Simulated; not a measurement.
# LaC2: a trial structure relaxed, part 2 of 3

Where does this trial cell of LaC2 go when cell and atoms are let free?

DFT PBE, scalar-relativistic, plane waves, PAW. Earlier steps stand in the parts before.

### Step 3. A loose first relaxation

File input.yaml:

```yaml
crystal:
  lattice:
    - [4.05107117, 0.0, 0.0]
    - [-2.02553559, 3.50833055, 0.0]
    - [0.0, 0.0, 8.29075485]
  atoms:
    - { symbol: La, position: [0.0, 0.0, 0.76038551] }
    - { symbol: La, position: [0.0, 0.0, 0.23961449] }
    - { symbol: C, position: [0.0, 0.0, 0.5] }
    - { symbol: C, position: [0.33333333, 0.66666667, 0.5] }
    - { symbol: C, position: [0.66666667, 0.33333333, 0.5] }
    - { symbol: C, position: [0.0, 0.0, 0.0] }
basis:
  ecutwfc: 420
kpoints:
  mp_grid: { grid: [6, 6, 2] }
hamiltonian:
  xc: pbe
scf:
  occupations: { method: gaussian, width: 0.1 }
  lower_state_search: "off"
output:
  forces: true
  stress: true
  eigenvalues: true
relax:
  adjacent_minimum: "off"
  f_tol: 0.04
  max_steps: 70
  cell: { stress_tol: 0.4 }
```

Launch:

```bash
> dft run input.yaml --threads 1 --pin off --max-ram 2560MiB --backend cpu --events-out ev --progress --plain --runs-dir out
```

The program printed:

```text
Warning: RAYON_NUM_THREADS=1 ignored (pool sized by the plan → 1); use --threads N
Engine: dft, x86_64-unknown-linux-gnu
Pseudopotentials: kind: paw
Pseudopotential: La, paw, valence charge 11, recommended cutoff 420 eV (normal), La.paw
Pseudopotential: C, paw, valence charge 4, recommended cutoff 420 eV (normal), C.paw
Functional definition: PBE
  parameter kappa = 0.804
  parameter beta = 0.06672455060314922
  exchange = pbe_x(kappa = kappa, mu = beta*pi^2/3)
  correlation = pbe_c(beta = beta)
Crystal: 6 atoms, lattice volume = 117.832 Å³
Basis set: ecut = 420 eV, 2307 PW (Γ), exchange–correlation on 60×60×120 points (8 copies of the dense FFT grid, shifted against one another)
Bands: 25, of which v1, the nominal top of the filled ones, is band 19 counted from 1 (18 counted from 0)
Symmetry: 24 space group operations
Space group: P6/mmm (ITA 191), of the structure as read, at distance tolerance 4.9e-5 Å
k-points: 14 of 72
Non-local potential: La, projectors of the file, l = 0: 3, l = 1: 2, l = 2: 2, l = 3: 3
Non-local potential: C, projectors of the file, l = 0: 2, l = 1: 2, l = 2: 1
PAW form: soft (Blöchl's): semilocal exchange-correlation on the pseudo side does not see the compensation charge
PAW one-centre angular grid: La, 590 points (default); XC on 64 Gauss nodes
PAW one-centre angular grid: C, 110 points (default); XC on 64 Gauss nodes
Initial density: superposition of atomic densities (neutral atoms: chi_scale 0, normalization atom), corrected by the library's trained network
Initial wavefunctions: pseudopotential atomic-orbital guess
Functional: x = pbe(κ = 0.804, μ = 0.2195149727645171), c = pbe(β = 0.06672455060314922)
SCF iter   1: F=—  HF=-13489.363247 eV  |F-HF|=—  |Δ(HF+E_count)|=         —  Δρ=2.52e-2  dr2=3.07e0  ethr=1.77e-3  ⟨swp⟩=5.8  Hψ=1743  notcnv=0
preconditioner: auto → Kerker (q_TF=auto, 2.259 Å⁻¹)  [metal: Δε(μ)=0.048 eV  Ē_g=9.991 eV  σ=0.100 eV  W_gap=0.26  n_scr=22 (ndim 8)  ℏωp=19.9 eV  f_vac=0.000  D(μ)=7.12/eV (n_scr^D=68)]
SCF iter   2: F=—  HF=-13489.230663 eV  |F-HF|=—  |Δ(HF+E_count)|=   1.33e-1  Δρ=1.40e-2  dr2=8.27e-1  ethr=1.77e-3  ⟨swp⟩=2.4  Hψ=524  notcnv=0  defer=13
SCF iter   3: F=—  HF=-13489.170236 eV  |F-HF|=—  |Δ(HF+E_count)|=   6.04e-2  Δρ=4.47e-3  dr2=1.15e-1  ethr=1.77e-3  ⟨swp⟩=2.5  Hψ=405  notcnv=0  defer=13
SCF iter   4: F=—  HF=-13489.157787 eV  |F-HF|=—  |Δ(HF+E_count)|=   1.24e-2  Δρ=1.61e-3  dr2=1.50e-2  ethr=3.01e-4  ⟨swp⟩=2.6  Hψ=532  notcnv=0  defer=12
SCF iter   5: F=—  HF=-13489.156363 eV  |F-HF|=—  |Δ(HF+E_count)|=   1.42e-3  Δρ=8.09e-4  dr2=3.12e-3  ethr=3.94e-5  ⟨swp⟩=2.2  Hψ=402  notcnv=0  defer=12
SCF iter   6: F=—  HF=-13489.155886 eV  |F-HF|=—  |Δ(HF+E_count)|=   4.77e-4  Δρ=3.04e-4  dr2=4.22e-4  ethr=8.20e-6  ⟨swp⟩=2.0  Hψ=471  notcnv=0  defer=12
SCF iter   7: F=—  HF=-13489.155838 eV  |F-HF|=—  |Δ(HF+E_count)|=   4.80e-5  Δρ=1.32e-4  dr2=7.89e-5  ethr=1.11e-6  ⟨swp⟩=2.3  Hψ=594  notcnv=0  defer=12
SCF iter   8: F=—  HF=-13489.155837 eV  |F-HF|=—  |Δ(HF+E_count)|=   1.25e-6  Δρ=4.80e-5  dr2=4.40e-6  ethr=2.08e-7  ⟨swp⟩=2.0  Hψ=466  notcnv=0  defer=12
SCF iter   9: F=—  HF=-13489.155840 eV  |F-HF|=—  |Δ(HF+E_count)|=   3.00e-6  Δρ=1.27e-5  dr2=5.98e-7  ethr=1.16e-8  ⟨swp⟩=2.0  Hψ=470  notcnv=0  defer=12
SCF iter  10: F=-13489.155840 eV  HF=-13489.155840 eV  |F-HF|=2.20e-8  |Δ(HF+E_count)|=   2.17e-7  Δρ=4.91e-6  dr2=7.50e-8  ethr=2.63e-10  ⟨swp⟩=13.2  Hψ=1958  notcnv=0
SCF 1 converged in 10 iterations: F = -13489.155840 eV  dr2 = 7.50e-8
relax step   1: F+E_penalty+E_count = -13489.15584020 eV  Δ(F+E_penalty+E_count) = +0.000e0 eV  max|allowed force component| = 2.115e0 eV/Å  Δτ_max = 0.0000 Å  P = +0.972 GPa  Ω = 117.832 Å³  (10 SCF iters, dr2 threshold 1.00e-7 eV, accepted)
Crystal: 6 atoms, lattice volume = 110.151 Å³
Basis set: ecut = 420 eV, 2153 PW (Γ), exchange–correlation on 60×60×120 points (8 copies of the dense FFT grid, shifted against one another)
Initial density: handed on by an earlier stage of this run
Initial wavefunctions: those handed on with the density
SCF iter   1: F=—  HF=-13490.054849 eV  |F-HF|=—  |Δ(HF+E_count)|=         —  Δρ=2.73e-2  dr2=1.49e0  ethr=3.10e-3  ⟨swp⟩=10.6  Hψ=2363  notcnv=0
preconditioner: auto → Kerker (q_TF=auto, 2.285 Å⁻¹)  [metal: Δε(μ)=0.058 eV  Ē_g=9.971 eV  σ=0.100 eV  W_gap=0.31  n_scr=24 (ndim 8)  ℏωp=20.6 eV  f_vac=0.000  D(μ)=2.95/eV (n_scr^D=24)]
SCF iter   2: F=—  HF=-13489.880546 eV  |F-HF|=—  |Δ(HF+E_count)|=   1.74e-1  Δρ=1.04e-2  dr2=1.80e-1  ethr=3.10e-3  ⟨swp⟩=2.9  Hψ=595  notcnv=0  defer=14
SCF iter   3: F=—  HF=-13489.848074 eV  |F-HF|=—  |Δ(HF+E_count)|=   3.25e-2  Δρ=3.24e-3  dr2=3.70e-2  ethr=4.75e-4  ⟨swp⟩=2.3  Hψ=458  notcnv=0  defer=14
SCF iter   4: F=—  HF=-13489.844347 eV  |F-HF|=—  |Δ(HF+E_count)|=   3.73e-3  Δρ=2.34e-3  dr2=6.13e-3  ethr=9.74e-5  ⟨swp⟩=2.2  Hψ=474  notcnv=0  defer=14
SCF iter   5: F=—  HF=-13489.843458 eV  |F-HF|=—  |Δ(HF+E_count)|=   8.88e-4  Δρ=6.18e-4  dr2=9.61e-4  ethr=1.61e-5  ⟨swp⟩=2.1  Hψ=435  notcnv=0  defer=14
SCF iter   6: F=—  HF=-13489.843333 eV  |F-HF|=—  |Δ(HF+E_count)|=   1.25e-4  Δρ=3.30e-4  dr2=6.47e-4  ethr=2.53e-6  ⟨swp⟩=2.1  Hψ=482  notcnv=0  defer=14
SCF iter   7: F=—  HF=-13489.843295 eV  |F-HF|=—  |Δ(HF+E_count)|=   3.83e-5  Δρ=8.05e-5  dr2=1.94e-5  ethr=1.70e-6  ⟨swp⟩=1.0  Hψ=336  notcnv=0  defer=14
SCF iter   8: F=—  HF=-13489.843296 eV  |F-HF|=—  |Δ(HF+E_count)|=   1.50e-6  Δρ=3.25e-5  dr2=1.65e-6  ethr=5.10e-8  ⟨swp⟩=2.1  Hψ=587  notcnv=0  defer=14
SCF iter   9: F=-13489.843296 eV  HF=-13489.843296 eV  |F-HF|=6.81e-9  |Δ(HF+E_count)|=   3.68e-8  Δρ=4.66e-6  dr2=3.78e-8  ethr=1.58e-9  ⟨swp⟩=11.5  Hψ=1970  notcnv=0
SCF 2 converged in 9 iterations: F = -13489.843296 eV  dr2 = 3.78e-8
relax step   2: F+E_penalty+E_count = -13489.84329626 eV  Δ(F+E_penalty+E_count) = -6.875e-1 eV  max|allowed force component| = 5.723e-1 eV/Å  Δτ_max = 0.0430 Å  P = +0.467 GPa  Ω = 110.151 Å³  energy of the carried Pulay correction = +7.782e-3 eV  (9 SCF iters, dr2 threshold 6.00e-7 eV, accepted)
Crystal: 6 atoms, lattice volume = 105.940 Å³
Basis set: ecut = 420 eV, 2069 PW (Γ), exchange–correlation on 60×60×120 points (8 copies of the dense FFT grid, shifted against one another)
iter 1 solved again at ethr=1.56e-3 eV; its pass at ethr=3.10e-3 eV (dr2=5.91e-1 eV) is discarded
SCF iter   1: F=—  HF=-13490.064434 eV  |F-HF|=—  |Δ(HF+E_count)|=         —  Δρ=1.61e-2  dr2=5.94e-1  ethr=1.56e-3  ⟨swp⟩=1.0  Hψ=2614  notcnv=0
preconditioner: auto → Kerker (q_TF=auto, 2.300 Å⁻¹)  [metal: Δε(μ)=0.074 eV  Ē_g=10.041 eV  σ=0.100 eV  W_gap=0.40  n_scr=24 (ndim 8)  ℏωp=21.0 eV  f_vac=0.000  D(μ)=3.59/eV (n_scr^D=36)]
SCF iter   2: F=—  HF=-13489.992355 eV  |F-HF|=—  |Δ(HF+E_count)|=   7.21e-2  Δρ=6.69e-3  dr2=1.06e-1  ethr=1.56e-3  ⟨swp⟩=3.2  Hψ=514  notcnv=0
SCF iter   3: F=—  HF=-13489.979017 eV  |F-HF|=—  |Δ(HF+E_count)|=   1.33e-2  Δρ=1.24e-3  dr2=1.72e-3  ethr=2.78e-4  ⟨swp⟩=2.1  Hψ=477  notcnv=0
SCF iter   4: F=—  HF=-13489.978881 eV  |F-HF|=—  |Δ(HF+E_count)|=   1.36e-4  Δρ=3.86e-4  dr2=2.47e-4  ethr=4.52e-6  ⟨swp⟩=2.6  Hψ=685  notcnv=0
SCF iter   5: F=—  HF=-13489.978901 eV  |F-HF|=—  |Δ(HF+E_count)|=   2.00e-5  Δρ=9.82e-5  dr2=2.76e-5  ethr=6.51e-7  ⟨swp⟩=2.1  Hψ=536  notcnv=0
SCF iter   6: F=—  HF=-13489.978903 eV  |F-HF|=—  |Δ(HF+E_count)|=   1.96e-6  Δρ=2.49e-5  dr2=8.48e-7  ethr=7.26e-8  ⟨swp⟩=2.6  Hψ=547  notcnv=0
SCF iter   7: F=-13489.978904 eV  HF=-13489.978904 eV  |F-HF|=9.06e-9  |Δ(HF+E_count)|=   5.54e-7  Δρ=8.05e-6  dr2=1.34e-7  ethr=1.58e-9  ⟨swp⟩=9.1  Hψ=2007  notcnv=0
SCF 3 converged in 7 iterations: F = -13489.978904 eV  dr2 = 1.34e-7
relax step   3: F+E_penalty+E_count = -13489.97890366 eV  Δ(F+E_penalty+E_count) = -1.356e-1 eV  max|allowed force component| = 4.473e-1 eV/Å  Δτ_max = 0.0146 Å  P = +1.376 GPa  Ω = 105.940 Å³  energy of the carried Pulay correction = +1.227e-2 eV  (7 SCF iters, dr2 threshold 6.00e-7 eV, accepted)
[... from here on, the SCF cycles and remarks between the steps are left out ...]
relax step   4: F+E_penalty+E_count = -13490.03280098 eV  Δ(F+E_penalty+E_count) = -5.390e-2 eV  max|allowed force component| = 1.278e-1 eV/Å  Δτ_max = 0.0299 Å  P = +0.027 GPa  Ω = 106.310 Å³  energy of the carried Pulay correction = +1.187e-2 eV  (7 SCF iters, dr2 threshold 6.00e-7 eV, accepted)
relax step   5: F+E_penalty+E_count = -13490.03594608 eV  Δ(F+E_penalty+E_count) = -3.145e-3 eV  max|allowed force component| = 5.170e-2 eV/Å  Δτ_max = 0.0103 Å  P = +0.277 GPa  Ω = 106.003 Å³  energy of the carried Pulay correction = +1.221e-2 eV  (7 SCF iters, dr2 threshold 6.00e-7 eV, accepted)
relax step   6: F+E_penalty+E_count = -13490.04410977 eV  Δ(F+E_penalty+E_count) = -8.164e-3 eV  max|allowed force component| = 2.775e-2 eV/Å  Δτ_max = 0.0255 Å  P = +0.361 GPa  Ω = 106.060 Å³  energy of the carried Pulay correction = +1.214e-2 eV  (8 SCF iters, dr2 threshold 6.00e-7 eV, accepted)
relax step   7: F+E_penalty+E_count = -13490.04989602 eV  Δ(F+E_penalty+E_count) = -5.786e-3 eV  max|allowed force component| = 3.441e-2 eV/Å  Δτ_max = 0.0253 Å  P = +0.360 GPa  Ω = 106.088 Å³  energy of the carried Pulay correction = +1.211e-2 eV  (8 SCF iters, dr2 threshold 6.00e-7 eV, accepted)
relax step   8: F+E_penalty+E_count = -13490.04697270 eV  Δ(F+E_penalty+E_count) = +2.923e-3 eV  max|allowed force component| = 5.365e-2 eV/Å  Δτ_max = 0.0024 Å  P = -0.553 GPa  Ω = 107.797 Å³  energy of the carried Pulay correction = +1.027e-2 eV  (6 SCF iters, dr2 threshold 6.00e-7 eV, rejected (line search))
relax step   9: F+E_penalty+E_count = -13490.04990258 eV  Δ(F+E_penalty+E_count) = -6.550e-6 eV  max|allowed force component| = 7.093e-3 eV/Å  Δτ_max = 0.0007 Å  P = +0.009 GPa  Ω = 106.794 Å³  energy of the carried Pulay correction = +1.135e-2 eV  (8 SCF iters, accepted)
relax step  10: F+E_penalty+E_count = -13490.06189478 eV  Δ(F+E_penalty+E_count) = -1.199e-2 eV  max|allowed force component| = 8.668e-3 eV/Å  Δτ_max = 0.0000 Å  P = +0.096 GPa  Ω = 106.794 Å³  stress off target by 4.99e-1 GPa  SCF on the basis re-selected at this cell (its energy is not comparable with the rows above)  (6 SCF iters)
relax step  11: F+E_penalty+E_count = -13490.06183768 eV  Δ(F+E_penalty+E_count) = +5.710e-5 eV  max|allowed force component| = 2.696e-2 eV/Å  Δτ_max = 0.0102 Å  P = -0.108 GPa  Ω = 106.814 Å³  energy of the carried Pulay correction = -2.005e-4 eV  (7 SCF iters, dr2 threshold 6.00e-7 eV, accepted)
relax step  12: F+E_penalty+E_count = -13490.06268007 eV  Δ(F+E_penalty+E_count) = -8.424e-4 eV  max|allowed force component| = 9.358e-4 eV/Å  Δτ_max = 0.0052 Å  P = +0.004 GPa  Ω = 106.746 Å³  energy of the carried Pulay correction = -5.367e-5 eV  (6 SCF iters, dr2 threshold 5.49e-7 eV, accepted)
iter 1 solved again at ethr=4.74e-8 eV; its pass at ethr=3.10e-3 eV (dr2=1.80e-5 eV) is discarded
SCF iter   1: F=—  HF=-13490.062808 eV  |F-HF|=—  |Δ(HF+E_count)|=         —  Δρ=1.67e-5  dr2=3.26e-7  ethr=4.74e-8  ⟨swp⟩=3.5  Hψ=2704  notcnv=0
preconditioner: auto → Kerker (q_TF=auto, 2.297 Å⁻¹)  [metal: Δε(μ)=0.031 eV  Ē_g=10.005 eV  σ=0.100 eV  W_gap=0.17  n_scr=24 (ndim 8)  ℏωp=21.0 eV  f_vac=0.000  D(μ)=5.68/eV (n_scr^D=50)]
SCF iter   2: F=—  HF=-13490.062783 eV  |F-HF|=—  |Δ(HF+E_count)|=   2.45e-5  Δρ=8.88e-6  dr2=1.05e-7  ethr=8.59e-10  ⟨swp⟩=2.4  Hψ=542  notcnv=0
SCF iter   3: F=—  HF=-13490.062783 eV  |F-HF|=—  |Δ(HF+E_count)|=   5.60e-8  Δρ=2.74e-6  dr2=2.51e-8  ethr=2.76e-10  ⟨swp⟩=1.7  Hψ=362  notcnv=0
iter 4 did not close the SCF: its close was put off for the readings that it lacked (scf_convergence_deferred on its scf_iter line)
SCF iter   4: F=-13490.062783 eV  HF=-13490.062783 eV  |F-HF|=1.46e-11  |Δ(HF+E_count)|=   1.34e-9  Δρ=1.05e-6  dr2=1.51e-9  ethr=6.60e-11  ⟨swp⟩=2.0  Hψ=461  notcnv=0
iter 5 did not close the SCF: its close was put off for the readings that it lacked (scf_convergence_deferred on its scf_iter line)
SCF iter   5: F=-13490.062783 eV  HF=-13490.062783 eV  |F-HF|=6.91e-11  |Δ(HF+E_count)|=  5.91e-10  Δρ=2.23e-7  dr2=9.30e-11  ethr=3.98e-12  ⟨swp⟩=2.1  Hψ=496  notcnv=0
SCF iter   6: F=-13490.062783 eV  HF=-13490.062783 eV  |F-HF|=1.82e-12  |Δ(HF+E_count)|=  1.82e-12  Δρ=4.81e-8  dr2=1.81e-12  ethr=1.00e-12  ⟨swp⟩=3.0  Hψ=1152  notcnv=0
SCF 13 converged in 6 iterations: F = -13490.062783 eV  dr2 = 1.81e-12
relax step  13: F+E_penalty+E_count = -13490.06278322 eV  Δ(F+E_penalty+E_count) = -1.031e-4 eV  max|allowed force component| = 3.792e-4 eV/Å  Δτ_max = 0.0000 Å  P = +0.004 GPa  Ω = 106.746 Å³  stress off target by 5.42e-3 GPa  SCF on the basis re-selected at this cell (its energy is not comparable with the rows above)  (6 SCF iters)
basis re-selected at this cell: Δ(F+E_penalty+E_count) = -1.031e-4 eV, ΔP = +0.000 GPa vs the last step (what re-selecting the basis moved, of the pressure what is left beyond the Pulay correction that the steps carried, after the strain that the cell walked since its last selection, with what the two solves' SCF thresholds leave and, on support functions, any second-order correction that the steps lacked; it is no measure of the basis error at this ecutwfc). This SCF's stress stands 5.42e-3 GPa from its target on what of the cell is left free (relax.cell.stress_tol is 4.00e-1 GPa) and its largest allowed force component is 3.79e-4 eV/Å (relax.f_tol is 4.00e-2 eV/Å): within both
SCF converged after 6 iterations
Free energy (F): -13490.062783 eV
Harris-Foulkes:  -13490.062783 eV  (|F-HF|=1.82e-12)
Internal energy: -13490.034376 eV  (E = F + TS)
E sigma→0 (E₀):  -13490.048580 eV
Entropy (-TS):   -0.028407 eV (-4.735 meV/atom)
Fermi energy:    9.625540 eV
--- Per-component energies (eV) ---
  E_band       = -56.640372
  E_kinetic    = 709.394429
  E_local      = -1464.402008  (includes V_loc(G=0)·N_el)
  E_nonlocal   = 307.024059
  E_hartree    = 531.816388
  E_xc         = -463.990486
  E_vxc        = -524.208062  (∫ρ·V_xc dr)
  E_paw        = -11226.169464  (= ΣΔE_a)
  E_vpaw       = -148.081564  (= ΣTr[D̂ρ^β])
  E_aug_tail   = 0.000010  (compensation charges beyond the density's cutoff)
  E_ewald      = -1883.707304
  E_smearing   = -0.028407  (= −TS)
  E_closure    = 0.000000  (closes the sum)
  Σ components = -13490.062783   (vs F -13490.062783, Δ=0.00e0)
--- Forces (eV/Å), atoms counted from 1 ---
  atom   1  La     0.00000000     0.00000000    -0.00037919
  atom   2  La    -0.00000000    -0.00000000     0.00037919
  atom   3  C      0.00000000     0.00000000     0.00000000
  atom   4  C     -0.00000000     0.00000000     0.00000000
  atom   5  C      0.00000000    -0.00000000    -0.00000000
  atom   6  C      0.00000000     0.00000000     0.00000000
  max |Σ_I F_I| component: 3.70e-17 eV/Å
--- Stress (GPa, compression-positive) ---
        0.005415      -0.000000      -0.000000
       -0.000000       0.005415       0.000000
       -0.000000       0.000000       0.001961
  P = ⅓ Tr σ = 0.0043 GPa (0.043 kbar)
--- Band table (eV; the first three rows and the last of 14) ---
  k-point 0: bands = ["-22.5061", "-22.4919", "-7.9388", "-6.7347", "-5.7170", "-5.7170", "-5.6865", "-5.6865", "-3.8361", "1.4458", "4.8047", "5.2445", "5.4414", "6.2446", "6.2446", "6.5281", "6.5281", "7.2079", "8.9702", "10.1790", "10.3248", "10.3248", "10.8250", "10.9574", "11.7279"]
  k-point 1: bands = ["-22.5032", "-22.4948", "-7.8527", "-6.9144", "-5.7108", "-5.7108", "-5.6929", "-5.6929", "-3.6257", "1.1377", "4.4421", "5.4414", "5.7522", "6.2538", "6.2538", "6.5284", "6.5284", "8.1081", "9.0751", "9.1973", "10.2758", "10.2758", "10.5999", "10.9544", "11.6890"]
  k-point 2: bands = ["-22.4610", "-22.4474", "-7.7792", "-6.6732", "-6.1213", "-6.0606", "-5.8012", "-5.7675", "-3.6240", "1.3865", "2.9227", "4.2643", "4.7349", "5.5483", "7.1407", "7.4731", "8.5827", "9.0656", "9.6892", "9.7376", "10.1151", "10.1878", "10.3481", "10.7310", "11.2325"]
  k-point 13: bands = ["-22.2950", "-22.2891", "-6.9806", "-6.7442", "-6.7442", "-6.6661", "-6.6661", "-6.6027", "-1.2851", "-1.2851", "-0.3614", "1.8480", "7.3688", "7.3688", "8.6077", "8.6077", "8.6591", "8.8771", "9.0445", "9.0445", "9.7721", "11.6708", "11.6708", "11.7611", "11.7611"]
--- Relaxed structure (11 steps of the walk, 10 accepted, 2 SCFs on fresh bases) ---
  F+E_penalty+E_count = -13490.06278322 eV   max|allowed force component| = 3.792e-4 eV/Å   (the final SCF, on the basis selected at the relaxed cell)
  cell:  # Å, volume = 106.7456 Å³
    - [3.6574654402021904, 2.6062720421639247e-9, -7.598415262102358e-28]
    - [-1.8287327223581933, 3.167457983375596, -9.234423168762252e-19]
    - [-1.5633431414581306e-32, -2.182244165993525e-18, 9.214227523913552]
  atoms:
    - { symbol: La, position: [4.0305849357766077e-19, 8.061169861603783e-19, 0.7419504088675986] }
    - { symbol: La, position: [-4.0305849357766077e-19, -8.061169861603783e-19, 0.2580495911324015] }
    - { symbol: C, position: [-2.407412430484045e-35, -1.925929944387236e-34, 0.5] }
    - { symbol: C, position: [0.33333333333333337, 0.6666666666666667, 0.5] }
    - { symbol: C, position: [0.6666666666666667, 0.33333333333333337, 0.5] }
    - { symbol: C, position: [-7.373552270680938e-35, -3.472928687178227e-34, -3.48726484572714e-20] }
```

Wall time 87 s (1 thread of Intel Xeon at 2.50GHz (Skylake/Cascade Lake), shared host); peak memory 0.42 GiB.

Relaxation path:

| step | energy from step 1 (eV/cell) | largest force component (eV/Å) | pressure (GPa) | volume (Å³) |
| --- | --- | --- | --- | --- |
| 1 | 0.0000 | 2.1152 | 0.97 | 117.83 |
| 2 | -0.6875 | 0.5723 | 0.47 | 110.15 |
| 3 | -0.8231 | 0.4473 | 1.38 | 105.94 |
| 4 | -0.8770 | 0.1278 | 0.03 | 106.31 |
| 5 | -0.8801 | 0.0517 | 0.28 | 106.00 |
| 6 | -0.8883 | 0.0277 | 0.36 | 106.06 |
| 7 | -0.8941 | 0.0344 | 0.36 | 106.09 |
| 8 | -0.8911 | 0.0536 | -0.55 | 107.80 |
| 9 | -0.8941 | 0.0071 | 0.01 | 106.79 |
| 10 | -0.9061 | 0.0087 | 0.10 | 106.79 |
| 11 | -0.9060 | 0.0270 | -0.11 | 106.81 |
| 12 | -0.9068 | 0.0009 | 0.00 | 106.75 |
| 13 | -0.9069 | 0.0004 | 0.00 | 106.75 |

Step 1 is the start. Steps 10, 13 each repeat the geometry before them on a plane-wave basis chosen anew, so the energy can jump there without any move. Step 8 was tried and not accepted.

|  | before | after | change |
| --- | --- | --- | --- |
| a (Å) | 4.051 | 3.657 | -9.7 % |
| b (Å) | 4.051 | 3.657 | -9.7 % |
| c (Å) | 8.291 | 9.214 | +11.1 % |
| volume (Å³/atom) | 19.64 | 17.79 | -9.4 % |
| shortest distance (Å) | 1.987 | 2.112 | +6.3 % |
| space group (0.01 Å) | P6/mmm | P6/mmm | same |

Forces and stress were held to the start's 24 operations: a distortion of lower symmetry was not tested.

(Continued in part 3 of 3.)
